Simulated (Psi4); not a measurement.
**CsI (SMILES [I][Cs]) at PBE0/def2-TZVP (core potential, sweep point 3)**

Aim: the vertical electron affinity of CsI at PBE0/def2-TZVP (core potential, sweep point 3), from 2 runs. 

The calculation is run with Psi4 1.11.

## Step 1: The system as given

CsI has 2 atoms, charge 0, and is taken as a singlet. SMILES: `[I][Cs]`. Geometry: the measured bond length.

Bond lengths: I1–Cs2 3.315 Å.

## Step 2: A single-point energy at PBE0/def2-TZVP (core potential, sweep point 3)

Input file csi.dat:

```
memory 1600 mb

molecule mol {
  0 1
  I      0.000000     0.000000     0.000000
  Cs     0.000000     0.000000     3.315192
  symmetry c1
}

set {
  puream               true
  scf_type             pk
  dft_radial_points    99
  dft_spherical_points 590
}

energy("pbe0/def2-TZVP")
```

On the command line:

```console
psi4 -i csi.dat -o csi.out -n 1
```

csi.out:

```text
[...]
    !!!  WARNING: ECP capability is in beta. Please check occupations closely.  !!!
[...]
  Running in c1 symmetry.
[...]
  Nuclear repulsion =   35.914925108636247
[...]
  Multiplicity = 1
[...]
  Nalpha       = 17
  Nbeta        = 17
[...]
    Number of basis functions: 79
[...]
   @RKS iter   1:  -317.61879386862631   -2.57197e+00   1.10442e-02 DIIS/ADIIS
[...]
   @RKS iter   9:  -317.96440137658902   -9.23285e-09   3.83469e-07 DIIS
[...]
    Orbital Energies [Eh]
    ---------------------
    Doubly Occupied:
       1A     -6.792574     2A     -4.799976     3A     -4.799425
       4A     -4.799425     5A     -1.827444     6A     -1.827106
       7A     -1.827106     8A     -1.826515     9A     -1.826514
      10A     -1.090505    11A     -0.605469    12A     -0.562834
      13A     -0.562834    14A     -0.548952    15A     -0.205430
      16A     -0.198307    17A     -0.198307
[...]
  @RKS Final Energy:  -317.96440137658902
   => Energetics <=
    Nuclear Repulsion Energy =             35.9149251086362469
    One-Electron Energy =                -625.5732844201079388
    Two-Electron Energy =                 291.1591224799220186
    DFT Exchange-Correlation Energy =     -19.4651645450393076
    Empirical Dispersion Energy =           0.0000000000000000
    VV10 Nonlocal Energy =                  0.0000000000000000
    Total Energy =                       -317.9644013765890236
[...]
 Multipole Moments:
 ------------------------------------------------------------------------------------
     Multipole            Electronic (a.u.)      Nuclear  (a.u.)        Total (a.u.)
 ------------------------------------------------------------------------------------
 L = 1.  Multiply by 2.5417464519 to convert [e a0] to [Debye]
 Dipole X            :          0.0000000            0.0000000            0.0000000
 Dipole Y            :         -0.0000000            0.0000000           -0.0000000
 Dipole Z            :         57.0819643          -52.5783704            4.5035938
 Magnitude           :                                                    4.5035938
[...]
```

Run time: 6.9 s. Hardware: 1 thread of AMD EPYC 7R43 (Zen 3), shared host; peak memory 0.47 GiB.

## Step 3: The doublet anion at the same level

Input file calc.dat:

```
memory 1600 mb

molecule {
  -1 2
  I      0.000000     0.000000     0.000000
  Cs     0.000000     0.000000     3.315192
  units angstrom
  symmetry c1
}

set basis def2-TZVP
set reference uks
set puream true
set scf_type pk
set dft_radial_points 99
set dft_spherical_points 590
set maxiter 150

E = energy('pbe0')
```

On the command line:

```console
psi4 calc.dat calc.out -n 1
```

calc.out:

```text
[...]
    !!!  WARNING: ECP capability is in beta. Please check occupations closely.  !!!
[...]
  Running in c1 symmetry.
[...]
  Nuclear repulsion =   35.914925108636247
[...]
  Multiplicity = 2
[...]
  Nalpha       = 18
  Nbeta        = 17
[...]
    Number of basis functions: 79
[...]
   @UKS iter   1:  -317.59330964429438   -2.54648e+00   1.12641e-02 ADIIS/DIIS
[...]
   @UKS iter  11:  -317.98527923958045   -1.03795e-07   3.20788e-07 DIIS
[...]
   @S^2 Observed:                7.500589968E-01
[...]
    Orbital Energies [Eh]
    ---------------------
    Alpha Occupied:
       1A     -6.692828     2A     -4.699937     3A     -4.699846
       4A     -4.699846     5A     -1.727484     6A     -1.727280
       7A     -1.727280     8A     -1.727088     9A     -1.727088
      10A     -0.953258    11A     -0.503011    12A     -0.425962
      13A     -0.425962    14A     -0.416503    15A     -0.104932
      16A     -0.100636    17A     -0.100636    18A      0.013464
    Alpha Virtual:
      19A      0.067402    20A      0.067402    21A      0.078565
      22A      0.091758    23A      0.091758    24A      0.107779
      25A      0.110695    26A      0.110695    27A      0.121666
[...]
  @UKS Final Energy:  -317.98527923958045
   => Energetics <=
    Nuclear Repulsion Energy =             35.9149251086362469
    One-Electron Energy =                -629.2679710641007205
    Two-Electron Energy =                 294.8981696220691902
    DFT Exchange-Correlation Energy =     -19.5304029061851345
    Empirical Dispersion Energy =           0.0000000000000000
    VV10 Nonlocal Energy =                  0.0000000000000000
    Total Energy =                       -317.9852792395804499
[...]
 Multipole Moments:
 ------------------------------------------------------------------------------------
     Multipole            Electronic (a.u.)      Nuclear  (a.u.)        Total (a.u.)
 ------------------------------------------------------------------------------------
 L = 1.  Multiply by 2.5417464519 to convert [e a0] to [Debye]
 Dipole X            :          0.0000013            0.0000000            0.0000013
 Dipole Y            :         -0.0000001            0.0000000           -0.0000001
 Dipole Z            :         50.9249164          -52.5783704           -1.6534540
 Magnitude           :                                                    1.6534540
[...]
```

Wall time 9.6 s (1 thread of AMD EPYC 7R43 (Zen 3), shared host); peak memory 0.47 GiB.

## Step 4: Results

Level: PBE0/def2-TZVP (core potential, sweep point 3).

| quantity | value |
| --- | --- |
| singlet CsI: total energy | -317.96440 Eh |
| singlet CsI: dipole moment | 11.45 D |
| singlet CsI: HOMO energy | -5.40 eV |
| singlet CsI: LUMO energy | -1.28 eV |
| singlet CsI: HOMO–LUMO gap | 4.12 eV |
| doublet anion: total energy | -317.98528 Eh |
| doublet anion: HOMO energy (highest over α and β) | 0.37 eV |
| doublet anion: LUMO energy (lowest over α and β) | 1.76 eV |
| doublet anion: ⟨S²⟩ | 0.750 |
| vertical electron affinity (to the doublet anion) | 0.568 eV |

What this shows: At fixed nuclei the extra electron is bound by 0.57 eV (13.1 kcal/mol). The basis has no diffuse functions, so the error can be as large as this value. The HOMO (doublet anion) lies at positive energy, 0.37 eV; only total energies tell whether the electron is bound.
